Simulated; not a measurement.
# ZrSeS: what a guessed cell relaxes into, part 3 of 4

Where does this trial cell of ZrSeS go when cell and atoms are let free?

DFT PBE, scalar-relativistic, plane waves, PAW.

**4. Another rough relaxation**

The end of the coarse run is made exact in the group found at a tolerance of 0.06 Å and reduced to its primitive cell.

File input.yaml:

```yaml
crystal:
  lattice:
    - [3.1909406761, 0.0, 0.0]
    - [0.0, 4.8332717822, 0.0]
    - [0.0, 0.0, 5.1752268788]
  atoms:
    - { symbol: Zr, position: [0.5, 0.0, 0.5] }
    - { symbol: Se, position: [0.5, 0.5, 0.0] }
    - { symbol: S, position: [0.5, 0.5, 0.5] }
basis:
  ecutwfc: 420
kpoints:
  mp_grid: { grid: [6, 4, 4] }
hamiltonian:
  xc: pbe
scf:
  occupations: { method: gaussian, width: 0.1 }
  lower_state_search: "off"
output:
  forces: true
  stress: true
  eigenvalues: true
relax:
  adjacent_minimum: "off"
  f_tol: 0.04
  max_steps: 70
  cell: { stress_tol: 0.4 }
```

Launch:

```bash
dft run input.yaml --threads 1 --pin off --max-ram 2560MiB --backend cpu --events-out ev --progress --plain --runs-dir out
```

Log, cut to the lines that bear on the results:

```text
Warning: RAYON_NUM_THREADS=1 ignored (pool sized by the plan → 1); use --threads N
[...]
Pseudopotentials: kind: paw
Pseudopotential: Zr, paw, valence charge 12, recommended cutoff 420 eV (normal), Zr.paw
Pseudopotential: Se, paw, valence charge 16, recommended cutoff 420 eV (normal), Se.paw
Pseudopotential: S, paw, valence charge 6, recommended cutoff 420 eV (normal), S.paw
Functional definition: PBE
[...]
Crystal: 3 atoms, lattice volume = 79.816 Å³
[...]
  cell:  # Å, volume = 79.5174 Å³
    - [3.2437212529780424, 5.423916963361097e-33, 1.0646743194548839e-18]
    - [8.647924981515142e-33, 4.8461343088475966, -4.32396249075757e-34]
    - [1.726741959347643e-18, -4.6298838371770255e-34, 5.05851848665817]
  atoms:
    - { symbol: Zr, position: [0.5000000000000001, -1.037690986461413e-37, 0.5] }
    - { symbol: Se, position: [0.5000000000000001, 0.5, 0.0] }
    - { symbol: S, position: [0.5000000000000001, 0.5, 0.5] }
```

Wall time 40 s (1 thread of AMD EPYC (Zen 3), shared host); peak memory 0.42 GiB.

The steps of the relaxation:

| step | E - E(step 1) (eV/cell) | largest force component (eV/Å) | pressure (GPa) | volume (Å³) |
| --- | --- | --- | --- | --- |
| 1 | 0.0000 | 0.0000 | -0.41 | 79.82 |
| 2 | -0.0208 | 0.0000 | -0.61 | 80.71 |
| 3 | -0.0298 | 0.0000 | -0.16 | 79.52 |
| 4 | -0.0298 | 0.0000 | -0.16 | 79.52 |

Step 1 is the start. Step 4 repeats the geometry before it on a plane-wave basis chosen anew for that cell, so its energy need not be comparable with the rows above.

|  | before | after | change |
| --- | --- | --- | --- |
| a (Å) | 3.191 | 3.244 | +1.7 % |
| b (Å) | 4.833 | 4.846 | +0.3 % |
| c (Å) | 5.175 | 5.059 | -2.3 % |
| volume (Å³/atom) | 26.61 | 26.51 | -0.4 % |
| shortest distance (Å) | 2.417 | 2.423 | +0.3 % |
| space group (0.01 Å) | Pmmm | Pmmm | same |

Forces and stress were held to the start's 8 operations: a distortion of lower symmetry was not tested.

**5. Spin check on a coarse mesh**

File input.yaml:

```yaml
crystal:
  lattice:
    - [3.243721253, 0.0, 0.0]
    - [0.0, 4.8461343088, 0.0]
    - [0.0, 0.0, 5.0585184867]
  atoms:
    - { symbol: Zr, position: [0.5, 0.0, 0.5], spin: 1.0 }
    - { symbol: Se, position: [0.5, 0.5, 0.0] }
    - { symbol: S, position: [0.5, 0.5, 0.5] }
basis:
  ecutwfc: 420
kpoints:
  mp_grid: { grid: [6, 4, 4] }
hamiltonian:
  xc: pbe
scf:
  occupations: { method: gaussian, width: 0.1 }
  lower_state_search: "off"
output:
  forces: true
  stress: true
  eigenvalues: true
  populations: true
magnetization:
  spin_polarized: true
```

Launch:

```bash
dft run input.yaml --threads 1 --pin off --max-ram 2560MiB --backend cpu --events-out ev --progress --plain --runs-dir out
```

Log, cut to the lines that bear on the results:

```text
[...]
SCF converged after 21 iterations
Magnetization: 0.5650 μB (17.2825 up, 16.7175 down)
Absolute magnetization: 0.6119 μB (∫|ρ↑−ρ↓|, with the PAW one-centre terms)
Spin contamination: 0.0131 ħ² per cell (⟨S²⟩ above its minimum at these occupations)
Per-site moments (μB) at R_I (Å): [(0.23524320129025905, 0.9995152011899999), (-0.0022536148757655917, 1.043319437881875), (-0.008994757909205882, 0.9995152011899999)]
[...]
       -0.331017      -0.000000      -0.000000
       -0.000000       0.728315       0.000000
       -0.000000       0.000000      -0.246942
  P = ⅓ Tr σ = 0.0501 GPa (0.501 kbar)
--- Band table (eV; the first three rows and the last of 72) ---
[... band rows left out ...]
[...]
--- Löwdin populations: 3 sites ---
  site symbol       q [e]    m [muB]
     0     Zr     11.5244     0.5704
     1     Se     16.1910    -0.0068
     2      S      6.1365    -0.0139
  spilling = 0.004357 (of n_electrons = 34.000000)
```

Run time: 28 s. Hardware: 1 thread of AMD EPYC (Zen 3), shared host; peak memory 0.45 GiB.

Site by site:

```csv
atom,moment in the atom's sphere (μB),Löwdin electrons
Zr1,0.24,11.52
Se2,0.00,16.19
S3,-0.01,6.14
```

The same cell is solved with trial moments on Zr. The largest site moment that stays is 0.24 μB and the cell's total 0.57 μB. The workflow keeps spin only above 0.25 μB on a site, so the next run goes without spin, although a moment survived, so a magnetic state may lie a little lower.

[end of part 3 of 4]
